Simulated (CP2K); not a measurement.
# PM6 run of C3H10PSi+ (SMILES C/C=C/[SiH2][PH3+])

Aim: the energy change on altering one bond length of C3H10PSi+ at PM6, from 2 runs. 

Program for the calculation: CP2K 2026.2.

2 further runs of the same task are left out: 1 that didn't finish, 1 set aside as unsound or not needed.

## Step 1: Starting point

C3H10PSi+ has 15 atoms, charge +1, and is taken as a singlet. SMILES: `C/C=C/[SiH2][PH3+]`. Geometry: relaxed at GFN2-xTB. This is one conformer, not always the lowest.

Bond lengths: C1–C2 1.477 Å, C2–C3 1.337 Å, C3–Si4 1.864 Å, Si4–P5 2.381 Å, C1–H6 1.090 Å, C1–H7 1.090 Å, C1–H8 1.086 Å, C2–H9 1.090 Å, C3–H10 1.084 Å, Si4–H11 1.464 Å, Si4–H12 1.464 Å, P5–H13 1.379 Å, P5–H14 1.377 Å, P5–H15 1.377 Å. Some angles: C1–C2–C3 125.3°, C2–C3–Si4 125.7°, C3–Si4–P5 101.9°, C1–C2–H9 115.2°, C3–C2–H9 119.5°, C2–C1–H6 109.7°, C2–C1–H7 110.1°, C2–C1–H8 111.8°, C2–C3–H10 117.6°, Si4–C3–H10 116.6°.

## Step 2: Energy and forces at PM6

Contents of mol.inp:

```
&GLOBAL
   PROJECT_NAME mol
   RUN_TYPE ENERGY_FORCE
   PRINT_LEVEL MEDIUM
&END GLOBAL

&FORCE_EVAL
   METHOD QUICKSTEP
   &DFT
      CHARGE 1
      MULTIPLICITY 1
      # Quickstep
      &QS
         METHOD PM6
         EPS_DEFAULT 1.0E-10
         &SE
            &COULOMB
               CUTOFF [angstrom] 50
               RC_RANGE [angstrom] 0
            &END COULOMB
            &EXCHANGE
               CUTOFF [angstrom] 50
               RC_RANGE [angstrom] 0
            &END EXCHANGE
         &END SE
      &END QS
      &POISSON
         PERIODIC NONE
         POISSON_SOLVER ANALYTIC
      &END POISSON
      &SCF
         SCF_GUESS ATOMIC
         EPS_SCF 1.0E-06
         MAX_SCF 30
         &OT ON
            MINIMIZER DIIS
            PRECONDITIONER FULL_ALL
         &END OT
         &OUTER_SCF
            EPS_SCF 1.0E-06
            MAX_SCF 5
         &END OUTER_SCF
      &END SCF
      &PRINT
         &MOMENTS
            PERIODIC F
            REFERENCE COM
            MAX_MOMENT 1
         &END MOMENTS
         &MO_CUBES
            NLUMO 3
            NHOMO -1
            WRITE_CUBE F
         &END MO_CUBES
         &HIRSHFELD OFF
         &END HIRSHFELD
      &END PRINT
   &END DFT
   &SUBSYS
      # vacuum box
      &CELL
         ABC [angstrom] 12 14.6 12.8
         PERIODIC NONE
      &END CELL
      &COORD
         C     -0.076250    -2.376550     1.067470
         C     -0.046950    -1.046340     0.425680
         C      0.708470    -0.713180    -0.625640
         Si     0.746520     0.956240    -1.453400
         P     -0.637340     2.251550    -0.013240
         H     -1.076400    -2.803100     0.985440
         H      0.138800    -2.284100     2.131590
         H      0.638150    -3.058070     0.614760
         H     -0.711830    -0.303000     0.866740
         H      1.354010    -1.477220    -1.043100
         H      0.004950     1.141650    -2.701780
         H      1.972050     1.749440    -1.347570
         H     -0.717020     3.589590    -0.335740
         H     -1.984230     1.991490     0.110050
         H     -0.312910     2.381600     1.318740
      &END COORD
      &TOPOLOGY
         &CENTER_COORDINATES
         &END CENTER_COORDINATES
      &END TOPOLOGY
   &END SUBSYS
   &PRINT
      &FORCES ON
      &END FORCES
   &END PRINT
&END FORCE_EVAL
```

Run with:

```
$ OMP_NUM_THREADS=1 cp2k.psmp -i mol.inp > mol.out 2>&1
```

What it wrote:

```text
CP2K| version string:                                       CP2K version 2026.2
 CP2K| Input file name                                                   mol.inp

 GLOBAL| Basis set file name                                           BASIS_SET
 GLOBAL| Potential file name                                           POTENTIAL
 GLOBAL| Coordinate file name                                      __STD_INPUT__
 GLOBAL| Method name                                                        CP2K
 GLOBAL| Project name                                                        mol
 GLOBAL| Run type                                                   ENERGY_FORCE
 GLOBAL| FFT library                                                       FFTW3
 GLOBAL| Diagonalization library                                       ScaLAPACK
 GLOBAL| Global print level                                               MEDIUM
 GLOBAL| Total number of message passing processes                             1
 GLOBAL| Number of threads for this process                                    1
 GLOBAL| CPU model name                                                  UNKNOWN

 CELL| Volume [angstrom^3]:                                          2242.560000
 CELL| Vector a [angstrom]:      12.000     0.000     0.000   |a| =    12.000000
 CELL| Vector b [angstrom]:       0.000    14.600     0.000   |b| =    14.600000
 CELL| Vector c [angstrom]:       0.000     0.000    12.800   |c| =    12.800000
 CELL| Angle (b,c), alpha [degree]:                                    90.000000
 CELL| Angle (a,c), beta  [degree]:                                    90.000000
 CELL| Angle (a,b), gamma [degree]:                                    90.000000
 CELL| Numerically orthorhombic:                                             YES
 CELL| Periodicity                                                          NONE

 GENERATE|  Preliminary Number of Bonds generated:                             0
 GENERATE|  Achieved consistency in connectivity generation.

                                   2008 - 2015

 SEMIEMPIRICAL|                             Coulomb Integral cutoff/taper values
 SEMIEMPIRICAL| Cutoff [a.u.]                                             94.486
 SEMIEMPIRICAL| Taper  [a.u.]                                             94.486
 SEMIEMPIRICAL| Range  [a.u.]                                              0.000

 SEMIEMPIRICAL|                            Exchange Integral cutoff/taper values
 SEMIEMPIRICAL| Cutoff [a.u.]                                             94.486
 SEMIEMPIRICAL| Taper  [a.u.]                                             94.486
 SEMIEMPIRICAL| Range  [a.u.]                                              0.000

 ATOMIC KIND INFORMATION

  1. Atomic kind: C                                     Number of atoms:       3

     Orbital Basis Set                                             Carbon_STO-6G

       Number of orbital shell sets:                                           2
       Number of orbital shells:                                               2
       Number of primitive Cartesian functions:                               12
       Number of Cartesian basis functions:                                    4
       Number of spherical basis functions:                                    4
       Norm type:                                                              2

     AE Potential information for                                         Carbon
       Gaussian exponent of the core charge distribution:               3.373250
       Electronic configuration (s p d ...):                       2   2   0   0

  2. Atomic kind: Si                                    Number of atoms:       1

     Orbital Basis Set                                            Silicon_STO-6G

       Number of orbital shell sets:                                           3
       Number of orbital shells:                                               3
       Number of primitive Cartesian functions:                               18
       Number of Cartesian basis functions:                                   10
       Number of spherical basis functions:                                    9
       Norm type:                                                              2

     AE Potential information for                                        Silicon
       Gaussian exponent of the core charge distribution:               1.623245
       Electronic configuration (s p d ...):                       2   2   0   0

  3. Atomic kind: P                                     Number of atoms:       1

     Orbital Basis Set                                         Phosphorus_STO-6G

       Number of orbital shell sets:                                           3
       Number of orbital shells:                                               3
       Number of primitive Cartesian functions:                               18
       Number of Cartesian basis functions:                                   10
       Number of spherical basis functions:                                    9
       Norm type:                                                              2

     AE Potential information for                                     Phosphorus
       Gaussian exponent of the core charge distribution:               1.779993
       Electronic configuration (s p d ...):                       2   3   0   0

  4. Atomic kind: H                                     Number of atoms:      10

     Orbital Basis Set                                           Hydrogen_STO-6G

       Number of orbital shell sets:                                           1
       Number of orbital shells:                                               1
       Number of primitive Cartesian functions:                                6
       Number of Cartesian basis functions:                                    1
       Number of spherical basis functions:                                    1
       Norm type:                                                              2

     AE Potential information for                                       Hydrogen
       Gaussian exponent of the core charge distribution:              12.500000
       Electronic configuration (s p d ...):                       1   0   0   0

 MOLECULE KIND INFORMATION

 All atoms are their own molecule, skipping detailed information

 TOTAL NUMBERS AND MAXIMUM NUMBERS

  Total number of            - Atomic kinds:                                   4
                             - Atoms:                                         15
                             - Shell sets:                                    22
                             - Shells:                                        22
                             - Primitive Cartesian functions:                132
                             - Cartesian basis functions:                     42
                             - Spherical basis functions:                     40

  Maximum angular momentum of the orbital basis functions:                     2

 MODULE QUICKSTEP: ATOMIC COORDINATES IN ANGSTROM

   Atom Kind Element         X             Y             Z       Z(eff)     Mass
      1    1 C     6      5.929840      4.657690      7.752565   4.0000  12.0107
      2    1 C     6      5.959140      5.987900      7.110775   4.0000  12.0107
      3    1 C     6      6.714560      6.321060      6.059455   4.0000  12.0107
[... 11 lines of this table left out ...]
     15    4 H     1      5.693180      9.415840      8.003835   1.0000   1.0079

 SCF PARAMETERS         Density guess:                                    ATOMIC
                        --------------------------------------------------------
                        max_scf:                                              30
                        max_scf_history:                                       0
                        max_diis:                                              4
                        --------------------------------------------------------
                        eps_scf:                                        1.00E-06
                        eps_scf_history:                                0.00E+00
                        eps_diis:                                       0.00E+00
                        eps_eigval:                                     1.00E-05
                        --------------------------------------------------------
                        level_shift [a.u.]:                             0.000000
                        --------------------------------------------------------
                        Outer loop SCF in use
                        No variables optimised in outer loop
                        eps_scf                                         1.00E-06
                        max_scf                                                5
                        No outer loop optimization
                        step_size                                       5.00E-01

 PW_GRID| Information for grid number                                          1
 PW_GRID| Cutoff [a.u.]                                                      1.0
 PW_GRID| spherical cutoff:                                                   NO
 PW_GRID|   Bounds   1             -6       5                Points:          12
 PW_GRID|   Bounds   2             -7       7                Points:          15
 PW_GRID|   Bounds   3             -6       5                Points:          12
 PW_GRID| Volume element (a.u.^3)   7.006         Volume (a.u.^3)     15133.5452
 PW_GRID| Grid span                                                    FULLSPACE

 POISSON| Solver                                                        ANALYTIC
 POISSON| Periodicity                                                       NONE

 Extrapolation method: initial_guess

 Number of electrons:                                                         30
 Number of occupied orbitals:                                                 15
 Number of molecular orbitals:                                                15

 Number of orbital functions:                                                 40
 Number of independent orbital functions:                                     40

 SCF WAVEFUNCTION OPTIMIZATION

  ----------------------------------- OT ---------------------------------------
  Minimizer      : DIIS                : direct inversion
                                         in the iterative subspace
                                         using   7 DIIS vectors
                                         safer DIIS on
  Preconditioner : FULL_ALL            : diagonalization, state selective
  Precond_solver : DEFAULT
  stepsize       :    0.15000000                  energy_gap     :    0.08000000
  eps_taylor     :   0.10000E-15                  max_taylor     :             4
  ----------------------------------- OT ---------------------------------------

  Step     Update method      Time    Convergence         Total energy    Change
  ------------------------------------------------------------------------------
     1 OT DIIS     0.15E+00    0.0     0.30331449       -18.7555520772 -1.88E+01
     2 OT DIIS     0.15E+00    0.0     0.29441497       -22.1937996397 -3.44E+00
     3 OT DIIS     0.15E+00    0.0     0.23922324       -24.4508407863 -2.26E+00
[... 26 lines of this table left out ...]
    30 OT DIIS     0.15E+00    0.0     0.00114428       -26.3096614337 -2.51E-05

  Leaving inner SCF loop after reaching    30 steps.

  Core-core repulsion energy [eV]:                           2117.37020232523173
  Core Hamiltonian energy [eV]:                             -1101.76783581158224
  Two-electron integral energy [eV]:                        -3463.04932584400967
  Electronic energy [eV]:                                   -2833.29249873358731

  Total energy [eV]:                                         -715.92229640835524

  Atomic reference energy [eV]:                               718.97281784358142
  Heat of formation [kcal/mol]:                                70.34670104282213

  outer SCF iter =    1 RMS gradient =   0.11E-02 energy =        -26.3096614337

  ----------------------------------- OT ---------------------------------------
  Minimizer      : DIIS                : direct inversion
                                         in the iterative subspace
                                         using   7 DIIS vectors
                                         safer DIIS on
  Preconditioner : FULL_ALL            : diagonalization, state selective
  Precond_solver : DEFAULT
  stepsize       :    0.15000000                  energy_gap     :    0.08000000
  eps_taylor     :   0.10000E-15                  max_taylor     :             4
  ----------------------------------- OT ---------------------------------------

  Step     Update method      Time    Convergence         Total energy    Change
  ------------------------------------------------------------------------------
     1 OT DIIS     0.15E+00    0.0     0.00168928       -26.3096981448 -3.67E-05
     2 OT DIIS     0.15E+00    0.0     0.00096111       -26.3098990884 -2.01E-04
     3 OT DIIS     0.15E+00    0.0     0.00016424       -26.3099980650 -9.90E-05
[... 4 lines of this table left out ...]
     8 OT DIIS     0.15E+00    0.0     0.00000037       -26.3100016133 -2.40E-10

  *** SCF run converged in     8 steps ***

  Core-core repulsion energy [eV]:                           2117.37020232523173
  Core Hamiltonian energy [eV]:                             -1101.60307558146542
  Two-electron integral energy [eV]:                        -3463.39735982122647
  Electronic energy [eV]:                                   -2833.30175549207843

  Total energy [eV]:                                         -715.93155316684681

  Atomic reference energy [eV]:                               718.97281784358142
  Heat of formation [kcal/mol]:                                70.13323510394628

  outer SCF iter =    2 RMS gradient =   0.37E-06 energy =        -26.3100016133
  outer SCF loop converged in   2 iterations or   38 steps

 POPULATION ANALYSIS

  # Atom   Element   Kind        Atomic population                    Net charge
       1      C         1                 4.528067                     -0.528067
       2      C         1                 3.841122                      0.158878
       3      C         1                 4.630562                     -0.630562
[... 11 lines of this table left out ...]
      15      H         4                 0.930184                      0.069816
 # Total charge                          30.000000                      1.000000

 SE_DIPOLE| Dipole type                                             non-periodic
 SE_DIPOLE| Moment [a.u.]           0.67446266      -1.79043345      -0.18087445
 SE_DIPOLE| Moment [Debye]          1.71431293      -4.55082747      -0.45973696
 SE_DIPOLE| Derivative [a.u.]       0.00000000       0.00000000       0.00000000

 *** WARNING in qs_scf_post_se.F:140 :: Printing of MO cube files not ***
 *** implemented for Semi-Empirical method.                           ***

 ENERGY| Total FORCE_EVAL ( QS ) energy [hartree]            -26.310001613350281

 FORCES| Atomic forces [hartree/bohr]
 FORCES|   Atom     x               y               z               |f|
 FORCES|      1 -1.49166048E-03  9.81571418E-03 -2.69507603E-03   1.02876980E-02
 FORCES|      2 -1.34675518E-03  7.45810049E-03 -2.63565609E-03   8.02394514E-03
 FORCES|      3 -3.03504900E-03  2.47615388E-02 -8.36336192E-03   2.63114262E-02
[... 12 lines of this table left out ...]
 FORCES| Sum     1.24206201E-15 -1.31838984E-15  1.33226763E-15
 FORCES| Total atomic force                                       2.24851214E-15

 MEMORY| Estimated peak process memory [MiB]                                 140

 -------------------------------------------------------------------------------
 ----                             MULTIGRID INFO                            ----
 -------------------------------------------------------------------------------
 total grid count     :          2970              cutoff [a.u.]            1.00

 -------------------------------------------------------------------------------
 -                                                                             -
 -                                T I M I N G                                  -
 -                                                                             -
 -------------------------------------------------------------------------------
 SUBROUTINE                       CALLS  ASD         SELF TIME        TOTAL TIME
                                MAXIMUM       AVERAGE  MAXIMUM  AVERAGE  MAXIMUM
 CP2K                                 1  1.0    0.003    0.003    0.352    0.352
 qs_forces                            1  2.0    0.000    0.000    0.345    0.345
 qs_energies                          1  3.0    0.000    0.000    0.341    0.341
 scf_env_do_scf                       1  4.0    0.000    0.000    0.337    0.337
 scf_env_do_scf_inner_loop           38  5.0    0.002    0.002    0.324    0.324
 qs_scf_new_mos                      38  6.0    0.000    0.000    0.288    0.288
 qs_scf_loop_do_ot                   38  7.0    0.000    0.000    0.288    0.288
 ot_scf_mini                         38  8.0    0.000    0.000    0.273    0.273
 dbcsr_multiply_generic             823 11.2    0.015    0.015    0.251    0.251
 ot_mini                             38  9.0    0.000    0.000    0.187    0.187
 qs_ot_get_derivative                38 10.0    0.000    0.000    0.142    0.142
 make_m2s                          1646 12.2    0.007    0.007    0.102    0.102
 qs_ot_get_derivative_diag           29 11.0    0.000    0.000    0.088    0.088
 multiply_cannon                    823 12.2    0.043    0.043    0.074    0.074
 qs_ot_get_p                         40  8.9    0.000    0.000    0.063    0.063
 -------------------------------------------------------------------------------

 -------------------------------------------------------------------------------
```

Wall time 0.58 s (1 thread of Arm Neoverse V1, shared host).

(Continued in part 2 of 2.)
